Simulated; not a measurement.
# SbPt: a trial structure relaxed

Aim: relax SbPt from this start, wurtzite type (P6_3mc, No. 186), and see where it ends.

Method: DFT PBE, scalar-relativistic, plane waves, PAW.

## 1. The structure to begin with

Symmetry: P6_3mc, No. 186, hexagonal system. Conventional cell: a = 3.940 Å, b = 3.940 Å, c = 6.311 Å, α = 90.00°, β = 90.00°, γ = 120.00°. Around Sb (site symmetry 3m) lie 4 Pt at 2.39 to 2.41 Å. Pt (site symmetry 3m) is surrounded by 4 Sb at 2.39 to 2.41 Å.

Structure file:

```
CELL_PARAMETERS angstrom
3.94046 0.00000 0.00000
-1.97023 3.41254 0.00000
0.00000 0.00000 6.31051
ATOMIC_POSITIONS crystal
Sb 0.33333 0.66667 0.00000
Sb 0.66667 0.33333 0.50000
Pt 0.33333 0.66667 0.38210
Pt 0.66667 0.33333 0.88210
```

## 2. Quick check of gap, pressure and forces

input.yaml

```yaml
crystal:
  lattice:
    - [3.940462076, 0.0, 0.0]
    - [-1.9702310379, 3.4125402605, 0.0]
    - [0.0, 0.0, 6.3105141269]
  atoms:
    - { symbol: Sb, position: [0.3333333333, 0.6666666667, 0.0] }
    - { symbol: Sb, position: [0.6666666667, 0.3333333333, 0.5] }
    - { symbol: Pt, position: [0.3333333333, 0.6666666667, 0.3821] }
    - { symbol: Pt, position: [0.6666666667, 0.3333333333, 0.8821] }
basis:
  ecutwfc: 420
kpoints:
  mp_grid: { grid: [6, 6, 4] }
hamiltonian:
  xc: pbe
scf:
  occupations: { method: gaussian, width: 0.1 }
  lower_state_search: "off"
output:
  forces: true
  stress: true
  eigenvalues: true
```

The run is started by

```bash
dft run input.yaml --threads 1 --pin off --max-ram 2560MiB --backend cpu --events-out ev --progress --plain --runs-dir out
```

The log of the run, shortened:

```text
[...]
SCF converged after 6 iterations
Free energy (F): -38013.255221 eV
[...]
E sigma→0 (E₀):  -38013.252930 eV
Entropy (-TS):   -0.004581 eV (-1.145 meV/atom)
Fermi energy:    15.679895 eV
[...]
--- Forces (eV/Å), atoms counted from 1 ---
  atom   1  Sb    -0.00000000     0.00000000     0.04674614
  atom   2  Sb     0.00000000    -0.00000000     0.04674614
  atom   3  Pt     0.00000000     0.00000000    -0.04684103
  atom   4  Pt     0.00000000    -0.00000000    -0.04684103
[...]
--- Stress (GPa, compression-positive) ---
       42.536632      -0.000000       0.000000
       -0.000000      42.536632      -0.000000
        0.000000      -0.000000      36.530966
  P = ⅓ Tr σ = 40.5347 GPa (405.347 kbar)
--- Band table (eV; the first three rows and the last of 21) ---
[...]
```

Run time: 2.5 s. Hardware: 1 thread of Intel Xeon 6975P-C (Granite Rapids), shared host; peak memory 0.37 GiB.

The probe gives pressure 40.5 GPa, largest force 0.05 eV/Å, gap on this mesh none (metal). Stress or forces are large, so a loose relaxation on a coarse mesh comes first.

## 3. Coarse relaxation

Changes to input.yaml since step 2:

```diff
@@ -23 +23,6 @@
   eigenvalues: true
+relax:
+  adjacent_minimum: "off"
+  f_tol: 0.04
+  max_steps: 70
+  cell: { stress_tol: 0.4 }
```

The run is started by

```bash
dft run input.yaml --threads 1 --pin off --max-ram 2560MiB --backend cpu --events-out ev --progress --plain --runs-dir out
```

The log of the run:

```text
Warning: RAYON_NUM_THREADS=1 ignored (pool sized by the plan → 1); use --threads N
Engine: dft, x86_64-unknown-linux-gnu
Pseudopotentials: kind: paw
Pseudopotential: Sb, paw, valence charge 15, recommended cutoff 420 eV (normal), Sb.paw
Pseudopotential: Pt, paw, valence charge 18, recommended cutoff 420 eV (normal), Pt.paw
Functional definition: PBE
  parameter kappa = 0.804
  parameter beta = 0.06672455060314922
  exchange = pbe_x(kappa = kappa, mu = beta*pi^2/3)
  correlation = pbe_c(beta = beta)
Crystal: 4 atoms, lattice volume = 84.857 Å³
Basis set: ecut = 420 eV, 1689 PW (Γ), exchange–correlation on 54×54×90 points (8 copies of the dense FFT grid, shifted against one another)
Bands: 40, of which v1, the nominal top of the filled ones, is band 33 counted from 1 (32 counted from 0)
Symmetry: 12 space group operations
Space group: P63mc (ITA 186), of the structure as read, at distance tolerance 4.4e-5 Å
k-points: 21 of 144 (time reversal used)
Non-local potential: Sb, projectors of the file, l = 0: 2, l = 1: 2, l = 2: 2, l = 3: 2
Non-local potential: Pt, projectors of the file, l = 0: 3, l = 1: 2, l = 2: 2, l = 3: 1
PAW form: soft (Blöchl's): semilocal exchange-correlation on the pseudo side does not see the compensation charge
PAW one-centre angular grid: Sb, 590 points (default); XC on 64 Gauss nodes
PAW one-centre angular grid: Pt, 590 points (default); XC on 64 Gauss nodes
Initial density: superposition of atomic densities (neutral atoms: chi_scale 0, normalization atom), corrected by the library's trained network
Initial wavefunctions: pseudopotential atomic-orbital guess
Functional: x = pbe(κ = 0.804, μ = 0.2195149727645171), c = pbe(β = 0.06672455060314922)
SCF iter   1: F=—  HF=-38013.257121 eV  |F-HF|=—  |Δ(HF+E_count)|=         —  Δρ=3.37e-3  dr2=7.55e-3  ethr=1.77e-3  ⟨swp⟩=6.7  Hψ=3460  notcnv=0
preconditioner: auto → LDOS  [insulator: Δε(μ)=0.357 eV  Ē_g=9.591 eV  σ=0.100 eV  W_gap=0.79  n_scr=22 (ndim 8)  ℏωp=22.1 eV  f_vac=0.026  D(μ)=0.88/eV (n_scr^D=2)  ε∞_Penn≈6.3  β→1.0]
SCF iter   2: F=—  HF=-38013.257479 eV  |F-HF|=—  |Δ(HF+E_count)|=   3.57e-4  Δρ=2.58e-3  dr2=7.86e-3  ethr=1.14e-5  ⟨swp⟩=2.6  Hψ=1691  notcnv=0  defer=2
SCF iter   3: F=—  HF=-38013.255345 eV  |F-HF|=—  |Δ(HF+E_count)|=   2.13e-3  Δρ=7.70e-4  dr2=5.55e-4  ethr=1.14e-5  ⟨swp⟩=2.9  Hψ=1478  notcnv=0  defer=2
SCF iter   4: F=—  HF=-38013.255213 eV  |F-HF|=—  |Δ(HF+E_count)|=   1.32e-4  Δρ=9.80e-5  dr2=6.27e-6  ethr=8.41e-7  ⟨swp⟩=2.3  Hψ=1234  notcnv=0  defer=2
SCF iter   5: F=—  HF=-38013.255221 eV  |F-HF|=—  |Δ(HF+E_count)|=   7.70e-6  Δρ=1.85e-5  dr2=2.01e-7  ethr=9.50e-9  ⟨swp⟩=2.0  Hψ=1344  notcnv=0  defer=2
SCF iter   6: F=-38013.255221 eV  HF=-38013.255221 eV  |F-HF|=1.54e-8  |Δ(HF+E_count)|=   1.08e-7  Δρ=6.27e-6  dr2=3.67e-8  ethr=1.52e-10  ⟨swp⟩=9.0  Hψ=3531  notcnv=0
SCF 1 converged in 6 iterations: F = -38013.255221 eV  dr2 = 3.67e-8
relax step   1: F+E_penalty+E_count = -38013.25522060 eV  Δ(F+E_penalty+E_count) = +0.000e0 eV  max|allowed force component| = 4.679e-2 eV/Å  Δτ_max = 0.0000 Å  P = +40.535 GPa  Ω = 84.857 Å³  (6 SCF iters, dr2 threshold 1.00e-7 eV, accepted)
Crystal: 4 atoms, lattice volume = 97.333 Å³
Basis set: ecut = 420 eV, 1893 PW (Γ), exchange–correlation on 54×54×90 points (8 copies of the dense FFT grid, shifted against one another)
Initial density: handed on by an earlier stage of this run
Initial wavefunctions: those handed on with the density
iter 1 solved again at ethr=1.37e-4 eV; its pass at ethr=3.10e-3 eV (dr2=9.04e-2 eV) is discarded
SCF iter   1: F=—  HF=-38015.218634 eV  |F-HF|=—  |Δ(HF+E_count)|=         —  Δρ=8.81e-3  dr2=9.09e-2  ethr=1.37e-4  ⟨swp⟩=1.0  Hψ=4728  notcnv=0
preconditioner: auto → LDOS  [insulator: Δε(μ)=0.217 eV  Ē_g=8.655 eV  σ=0.100 eV  W_gap=0.75  n_scr=22 (ndim 8)  ℏωp=20.6 eV  f_vac=0.053  D(μ)=0.85/eV (n_scr^D=2)  ε∞_Penn≈6.7  β→1.0]
SCF iter   2: F=—  HF=-38015.236350 eV  |F-HF|=—  |Δ(HF+E_count)|=   1.77e-2  Δρ=9.57e-3  dr2=1.35e-1  ethr=1.37e-4  ⟨swp⟩=2.1  Hψ=1545  notcnv=0
SCF iter   3: F=—  HF=-38015.205206 eV  |F-HF|=—  |Δ(HF+E_count)|=   3.11e-2  Δρ=1.33e-3  dr2=2.02e-3  ethr=1.37e-4  ⟨swp⟩=2.2  Hψ=1394  notcnv=0  defer=21
SCF iter   4: F=—  HF=-38015.204969 eV  |F-HF|=—  |Δ(HF+E_count)|=   2.37e-4  Δρ=2.34e-4  dr2=3.66e-5  ethr=3.07e-6  ⟨swp⟩=2.0  Hψ=1294  notcnv=0  defer=21
SCF iter   5: F=—  HF=-38015.204992 eV  |F-HF|=—  |Δ(HF+E_count)|=   2.37e-5  Δρ=4.02e-5  dr2=1.51e-6  ethr=5.54e-8  ⟨swp⟩=2.0  Hψ=1315  notcnv=0  defer=21
SCF iter   6: F=-38015.204994 eV  HF=-38015.204994 eV  |F-HF|=2.15e-8  |Δ(HF+E_count)|=   1.78e-6  Δρ=7.18e-6  dr2=5.28e-8  ethr=6.06e-10  ⟨swp⟩=9.1  Hψ=3714  notcnv=0
SCF 2 converged in 6 iterations: F = -38015.204994 eV  dr2 = 5.28e-8
relax step   2: F+E_penalty+E_count = -38015.20499413 eV  Δ(F+E_penalty+E_count) = -1.950e0 eV  max|allowed force component| = 5.023e-2 eV/Å  Δτ_max = 0.0014 Å  P = +12.740 GPa  Ω = 97.333 Å³  energy of the carried Pulay correction = -6.234e-3 eV  (6 SCF iters, dr2 threshold 4.00e-7 eV, accepted)
Crystal: 4 atoms, lattice volume = 104.269 Å³
Basis set: ecut = 420 eV, 2033 PW (Γ), exchange–correlation on 54×54×90 points (8 copies of the dense FFT grid, shifted against one another)
iter 1 solved again at ethr=5.08e-5 eV; its pass at ethr=3.10e-3 eV (dr2=3.36e-2 eV) is discarded
SCF iter   1: F=—  HF=-38015.562593 eV  |F-HF|=—  |Δ(HF+E_count)|=         —  Δρ=5.09e-3  dr2=3.50e-2  ethr=5.08e-5  ⟨swp⟩=2.4  Hψ=4230  notcnv=0
preconditioner: auto → LDOS  [insulator: Δε(μ)=0.127 eV  Ē_g=8.163 eV  σ=0.100 eV  W_gap=0.62  n_scr=22 (ndim 8)  ℏωp=19.9 eV  f_vac=0.064  D(μ)=1.20/eV (n_scr^D=2)  ε∞_Penn≈7.0  β→1.0]
SCF iter   2: F=—  HF=-38015.564225 eV  |F-HF|=—  |Δ(HF+E_count)|=   1.63e-3  Δρ=4.85e-3  dr2=3.61e-2  ethr=5.08e-5  ⟨swp⟩=3.0  Hψ=1769  notcnv=0
SCF iter   3: F=—  HF=-38015.556347 eV  |F-HF|=—  |Δ(HF+E_count)|=   7.88e-3  Δρ=6.21e-4  dr2=4.78e-4  ethr=5.08e-5  ⟨swp⟩=2.0  Hψ=1131  notcnv=0
SCF iter   4: F=—  HF=-38015.556300 eV  |F-HF|=—  |Δ(HF+E_count)|=   4.68e-5  Δρ=1.00e-4  dr2=8.39e-6  ethr=7.24e-7  ⟨swp⟩=2.5  Hψ=1325  notcnv=0
SCF iter   5: F=—  HF=-38015.556303 eV  |F-HF|=—  |Δ(HF+E_count)|=   2.62e-6  Δρ=2.32e-5  dr2=5.33e-7  ethr=1.27e-8  ⟨swp⟩=2.0  Hψ=1344  notcnv=0
SCF iter   6: F=-38015.556303 eV  HF=-38015.556303 eV  |F-HF|=9.86e-9  |Δ(HF+E_count)|=   3.93e-7  Δρ=5.90e-6  dr2=3.82e-8  ethr=6.06e-10  ⟨swp⟩=7.6  Hψ=3495  notcnv=0
SCF 3 converged in 6 iterations: F = -38015.556303 eV  dr2 = 3.82e-8
relax step   3: F+E_penalty+E_count = -38015.55630328 eV  Δ(F+E_penalty+E_count) = -3.513e-1 eV  max|allowed force component| = 1.384e-2 eV/Å  Δτ_max = 0.0104 Å  P = +3.764 GPa  Ω = 104.269 Å³  energy of the carried Pulay correction = -9.346e-3 eV  (6 SCF iters, dr2 threshold 4.00e-7 eV, accepted)
Crystal: 4 atoms, lattice volume = 109.154 Å³
Basis set: ecut = 420 eV, 2189 PW (Γ), exchange–correlation on 54×54×90 points (8 copies of the dense FFT grid, shifted against one another)
iter 1 solved again at ethr=2.81e-5 eV; its pass at ethr=3.10e-3 eV (dr2=1.86e-2 eV) is discarded
SCF iter   1: F=—  HF=-38015.599946 eV  |F-HF|=—  |Δ(HF+E_count)|=         —  Δρ=3.68e-3  dr2=1.96e-2  ethr=2.81e-5  ⟨swp⟩=2.3  Hψ=4255  notcnv=0
preconditioner: auto → LDOS  [metal: Δε(μ)=0.061 eV  Ē_g=7.851 eV  σ=0.100 eV  W_gap=0.33  n_scr=22 (ndim 8)  ℏωp=19.5 eV  f_vac=0.075  D(μ)=1.80/eV (n_scr^D=8)  β→1.0]
SCF iter   2: F=—  HF=-38015.598372 eV  |F-HF|=—  |Δ(HF+E_count)|=   1.57e-3  Δρ=2.53e-3  dr2=9.53e-3  ethr=2.81e-5  ⟨swp⟩=2.0  Hψ=1144  notcnv=0
SCF iter   3: F=—  HF=-38015.596341 eV  |F-HF|=—  |Δ(HF+E_count)|=   2.03e-3  Δρ=3.72e-4  dr2=1.83e-4  ethr=1.44e-5  ⟨swp⟩=2.0  Hψ=1103  notcnv=0
SCF iter   4: F=—  HF=-38015.596296 eV  |F-HF|=—  |Δ(HF+E_count)|=   4.53e-5  Δρ=6.45e-5  dr2=4.24e-6  ethr=2.78e-7  ⟨swp⟩=2.8  Hψ=1544  notcnv=0
SCF iter   5: F=-38015.596297 eV  HF=-38015.596297 eV  |F-HF|=1.48e-7  |Δ(HF+E_count)|=   8.35e-7  Δρ=1.80e-5  dr2=3.47e-7  ethr=6.06e-10  ⟨swp⟩=7.4  Hψ=3937  notcnv=0
SCF 4 converged in 5 iterations: F = -38015.596297 eV  dr2 = 3.47e-7
relax step   4: F+E_penalty+E_count = -38015.59629672 eV  Δ(F+E_penalty+E_count) = -3.999e-2 eV  max|allowed force component| = 6.572e-4 eV/Å  Δτ_max = 0.0092 Å  P = -0.922 GPa  Ω = 109.154 Å³  energy of the carried Pulay correction = -1.141e-2 eV  (5 SCF iters, dr2 threshold 4.00e-7 eV, accepted)
Crystal: 4 atoms, lattice volume = 108.130 Å³
Basis set: ecut = 420 eV, 2129 PW (Γ), exchange–correlation on 54×54×90 points (8 copies of the dense FFT grid, shifted against one another)
iter 1 solved again at ethr=1.77e-6 eV; its pass at ethr=3.10e-3 eV (dr2=1.17e-3 eV) is discarded
SCF iter   1: F=—  HF=-38015.600415 eV  |F-HF|=—  |Δ(HF+E_count)|=         —  Δρ=9.18e-4  dr2=1.03e-3  ethr=1.77e-6  ⟨swp⟩=2.1  Hψ=4111  notcnv=0
preconditioner: auto → LDOS  [metal: Δε(μ)=0.082 eV  Ē_g=7.886 eV  σ=0.100 eV  W_gap=0.44  n_scr=22 (ndim 8)  ℏωp=19.6 eV  f_vac=0.069  D(μ)=1.59/eV (n_scr^D=2)  β→1.0]
SCF iter   2: F=—  HF=-38015.600368 eV  |F-HF|=—  |Δ(HF+E_count)|=   4.63e-5  Δρ=6.71e-4  dr2=7.10e-4  ethr=1.57e-6  ⟨swp⟩=2.8  Hψ=1535  notcnv=0
SCF iter   3: F=—  HF=-38015.600201 eV  |F-HF|=—  |Δ(HF+E_count)|=   1.68e-4  Δρ=8.64e-5  dr2=8.95e-6  ethr=1.08e-6  ⟨swp⟩=2.0  Hψ=1111  notcnv=0
SCF iter   4: F=—  HF=-38015.600205 eV  |F-HF|=—  |Δ(HF+E_count)|=   3.84e-6  Δρ=1.80e-5  dr2=2.69e-7  ethr=6.06e-10  ⟨swp⟩=5.2  Hψ=4127  notcnv=0
SCF iter   5: F=-38015.600205 eV  HF=-38015.600205 eV  |F-HF|=5.84e-9  |Δ(HF+E_count)|=   1.38e-8  Δρ=4.46e-6  dr2=1.84e-8  ethr=4.07e-10  ⟨swp⟩=2.9  Hψ=3072  notcnv=0
SCF 5 converged in 5 iterations: F = -38015.600205 eV  dr2 = 1.84e-8
relax step   5: F+E_penalty+E_count = -38015.60020475 eV  Δ(F+E_penalty+E_count) = -3.908e-3 eV  max|allowed force component| = 5.867e-3 eV/Å  Δτ_max = 0.0042 Å  P = +0.007 GPa  Ω = 108.130 Å³  energy of the carried Pulay correction = -1.098e-2 eV  (5 SCF iters, dr2 threshold 4.00e-7 eV, accepted)
Basis set: ecut = 420 eV, 2129 PW (Γ), exchange–correlation on 60×60×90 points (8 copies of the dense FFT grid, shifted against one another)
Initial wavefunctions: pseudopotential atomic-orbital guess (no wavefunctions were taken with the density)
iter 1 solved again at ethr=1.90e-7 eV; its pass at ethr=3.10e-3 eV (dr2=1.26e-4 eV) is discarded
SCF iter   1: F=—  HF=-38015.613180 eV  |F-HF|=—  |Δ(HF+E_count)|=         —  Δρ=6.35e-4  dr2=3.06e-5  ethr=1.90e-7  ⟨swp⟩=3.2  Hψ=5443  notcnv=0
preconditioner: auto → LDOS  [metal: Δε(μ)=0.080 eV  Ē_g=7.891 eV  σ=0.100 eV  W_gap=0.43  n_scr=22 (ndim 8)  ℏωp=19.6 eV  f_vac=0.069  D(μ)=1.59/eV (n_scr^D=2)  β→1.0]
SCF iter   2: F=—  HF=-38015.616693 eV  |F-HF|=—  |Δ(HF+E_count)|=   3.51e-3  Δρ=9.58e-5  dr2=1.05e-5  ethr=4.64e-8  ⟨swp⟩=2.0  Hψ=1490  notcnv=0
SCF iter   3: F=—  HF=-38015.616696 eV  |F-HF|=—  |Δ(HF+E_count)|=   2.71e-6  Δρ=4.32e-5  dr2=2.02e-6  ethr=1.59e-8  ⟨swp⟩=2.0  Hψ=1489  notcnv=0
SCF iter   4: F=—  HF=-38015.616692 eV  |F-HF|=—  |Δ(HF+E_count)|=   4.09e-6  Δρ=1.13e-5  dr2=1.24e-7  ethr=3.07e-9  ⟨swp⟩=2.1  Hψ=1071  notcnv=0
SCF iter   5: F=—  HF=-38015.616692 eV  |F-HF|=—  |Δ(HF+E_count)|=   8.17e-8  Δρ=2.42e-6  dr2=6.94e-9  ethr=1.88e-10  ⟨swp⟩=2.0  Hψ=1360  notcnv=0
SCF iter   6: F=-38015.616692 eV  HF=-38015.616692 eV  |F-HF|=1.46e-11  |Δ(HF+E_count)|=   1.31e-9  Δρ=3.50e-7  dr2=1.31e-10  ethr=3.88e-12  ⟨swp⟩=5.4  Hψ=2900  notcnv=0
SCF 6 converged in 6 iterations: F = -38015.616692 eV  dr2 = 1.31e-10
relax step   6: F+E_penalty+E_count = -38015.61669166 eV  Δ(F+E_penalty+E_count) = -1.649e-2 eV  max|allowed force component| = 6.223e-3 eV/Å  Δτ_max = 0.0000 Å  P = +0.262 GPa  Ω = 108.130 Å³  stress off target by 3.01e-1 GPa  SCF on the basis re-selected at this cell (its energy is not comparable with the rows above)  (6 SCF iters)
basis re-selected at this cell: Δ(F+E_penalty+E_count) = -1.649e-2 eV, ΔP = +0.255 GPa vs the last step (what re-selecting the basis moved, of the pressure what is left beyond the Pulay correction that the steps carried, after the strain that the cell walked since its last selection, with what the two solves' SCF thresholds leave and, on support functions, any second-order correction that the steps lacked; it is no measure of the basis error at this ecutwfc). The dense FFT grid was sized anew with the basis: this SCF ran on 30×30×45 points, the steps before it on 27×27×45, so part of this shift can come from that change (see relax.cell in the input reference). This SCF's stress stands 3.01e-1 GPa from its target on what of the cell is left free (relax.cell.stress_tol is 4.00e-1 GPa) and its largest allowed force component is 6.22e-3 eV/Å (relax.f_tol is 4.00e-2 eV/Å): within both
SCF converged after 6 iterations
Free energy (F): -38015.616692 eV
Harris-Foulkes:  -38015.616692 eV  (|F-HF|=1.46e-11)
Internal energy: -38015.608746 eV  (E = F + TS)
E sigma→0 (E₀):  -38015.612719 eV
Entropy (-TS):   -0.007946 eV (-1.986 meV/atom)
Fermi energy:    11.044601 eV
--- Per-component energies (eV) ---
  E_band       = -999.083931
  E_kinetic    = 1691.968459
  E_local      = -8368.289934  (includes V_loc(G=0)·N_el)
  E_nonlocal   = 1128.470762
  E_hartree    = 3460.908875
  E_xc         = -799.524422
  E_vxc        = -796.831099  (∫ρ·V_xc dr)
  E_paw        = -28064.330688  (= ΣΔE_a)
  E_vpaw       = -1576.219921  (= ΣTr[D̂ρ^β])
  E_aug_tail   = 0.000385  (compensation charges beyond the density's cutoff)
  E_ewald      = -7064.812184
  E_smearing   = -0.007946  (= −TS)
  E_closure    = -0.000000  (closes the sum)
  Σ components = -38015.616692   (vs F -38015.616692, Δ=0.00e0)
--- Forces (eV/Å), atoms counted from 1 ---
  atom   1  Sb    -0.00000000    -0.00000000    -0.00622443
  atom   2  Sb    -0.00000000     0.00000000    -0.00622443
  atom   3  Pt     0.00000000     0.00000000     0.00622183
  atom   4  Pt    -0.00000000    -0.00000000     0.00622183
  max |Σ_I F_I| component: 5.21e-6 eV/Å
--- Stress (GPa, compression-positive) ---
        0.301440       0.000000      -0.000000
        0.000000       0.301440      -0.000000
       -0.000000      -0.000000       0.181822
  P = ⅓ Tr σ = 0.2616 GPa (2.616 kbar)
--- Band table (eV; the first three rows and the last of 21) ---
  k-point 0: bands = ["-87.2364", "-87.2364", "-41.5027", "-41.5027", "-41.5024", "-41.5024", "-41.4826", "-41.4806", "-18.0896", "-18.0846", "-18.0670", "-18.0670", "-18.0667", "-18.0667", "-18.0479", "-18.0479", "-18.0439", "-18.0439", "-0.0828", "1.2148", "6.3731", "6.5983", "6.5983", "6.7752", "6.7829", "6.7829", "7.9874", "7.9874", "8.3329", "8.3329", "8.6642", "12.7860", "12.7860", "14.2224", "14.3775", "14.4809", "14.9493", "14.9493", "17.0049", "17.0049"]
  k-point 1: bands = ["-87.2364", "-87.2364", "-41.5026", "-41.5026", "-41.5024", "-41.5024", "-41.4823", "-41.4809", "-18.0888", "-18.0853", "-18.0669", "-18.0669", "-18.0667", "-18.0667", "-18.0473", "-18.0473", "-18.0445", "-18.0445", "0.0779", "0.9895", "6.2653", "6.6063", "6.6063", "6.6225", "6.7355", "6.7355", "8.0597", "8.0597", "8.3074", "8.3074", "9.5120", "13.0137", "13.0137", "13.0331", "14.2983", "14.4787", "14.4787", "15.3227", "17.2720", "17.2928"]
  k-point 2: bands = ["-87.2364", "-87.2364", "-41.5025", "-41.5025", "-41.5025", "-41.5025", "-41.4816", "-41.4816", "-18.0869", "-18.0869", "-18.0668", "-18.0668", "-18.0668", "-18.0668", "-18.0460", "-18.0460", "-18.0460", "-18.0460", "0.5018", "0.5018", "6.3446", "6.3446", "6.6519", "6.6519", "6.6519", "6.6519", "8.2060", "8.2060", "8.2060", "8.2060", "11.2885", "11.2885", "13.6485", "13.6485", "13.6485", "13.6485", "14.6489", "14.6489", "17.8259", "17.8259"]
  k-point 20: bands = ["-87.2364", "-87.2364", "-41.5034", "-41.5034", "-41.5030", "-41.5030", "-41.4814", "-41.4814", "-18.0856", "-18.0856", "-18.0712", "-18.0712", "-18.0690", "-18.0690", "-18.0464", "-18.0464", "-18.0446", "-18.0446", "1.4987", "1.4987", "5.9328", "5.9328", "6.9178", "6.9178", "7.2335", "7.2335", "7.9411", "7.9411", "8.4833", "8.4833", "9.0781", "9.0781", "9.8488", "9.8488", "12.2542", "12.2542", "16.5819", "16.5819", "18.0861", "18.0861"]
--- Relaxed structure (5 steps of the walk, 5 accepted, 1 SCFs on fresh bases) ---
  F+E_penalty+E_count = -38015.61669166 eV   max|allowed force component| = 6.223e-3 eV/Å   (the final SCF, on the basis selected at the relaxed cell)
  cell:  # Å, volume = 108.1296 Å³
    - [4.310979285255198, -6.316370267420227e-11, 5.024960080540388e-17]
    - [-2.1554896425728973, 3.7334175762510653, -3.1459955397993e-17]
    - [8.047300281929984e-17, -1.171505155876329e-17, 6.718340580590179]
  atoms:
    - { symbol: Sb, position: [0.33333333333333326, 0.6666666666666665, -0.002645210940797977] }
    - { symbol: Sb, position: [0.6666666666666666, 0.33333333333333337, 0.4973547890592021] }
    - { symbol: Pt, position: [0.33333333333333326, 0.6666666666666665, 0.384745210940798] }
    - { symbol: Pt, position: [0.6666666666666666, 0.33333333333333337, 0.8847452109407979] }
```

Run time: 18 s. Hardware: 1 thread of Intel Xeon 6975P-C (Granite Rapids), shared host; peak memory 0.41 GiB.

Relaxation path:

| step | E - E(step 1) (eV/cell) | largest force component (eV/Å) | pressure (GPa) | volume (Å³) |
| --- | --- | --- | --- | --- |
| 1 | 0.0000 | 0.0468 | 40.53 | 84.86 |
| 2 | -1.9498 | 0.0502 | 12.74 | 97.33 |
| 3 | -2.3011 | 0.0138 | 3.76 | 104.27 |
| 4 | -2.3411 | 0.0007 | -0.92 | 109.15 |
| 5 | -2.3450 | 0.0059 | 0.01 | 108.13 |
| 6 | -2.3615 | 0.0062 | 0.26 | 108.13 |

Step 1 is the start. Step 6 repeats the geometry before it on a plane-wave basis chosen anew for that cell, so its energy need not be comparable with the rows above.

|  | before | after | change |
| --- | --- | --- | --- |
| a (Å) | 3.940 | 4.311 | +9.4 % |
| b (Å) | 3.940 | 4.311 | +9.4 % |
| c (Å) | 6.311 | 6.718 | +6.5 % |
| volume (Å³/atom) | 21.21 | 27.03 | +27.4 % |
| shortest distance (Å) | 2.394 | 2.601 | +8.7 % |
| space group (0.01 Å) | P6_3mc | P6_3mc | same |

Forces and stress were held to the start's 12 operations: a distortion of lower symmetry was not tested.

(Continued in part 2 of 3.)
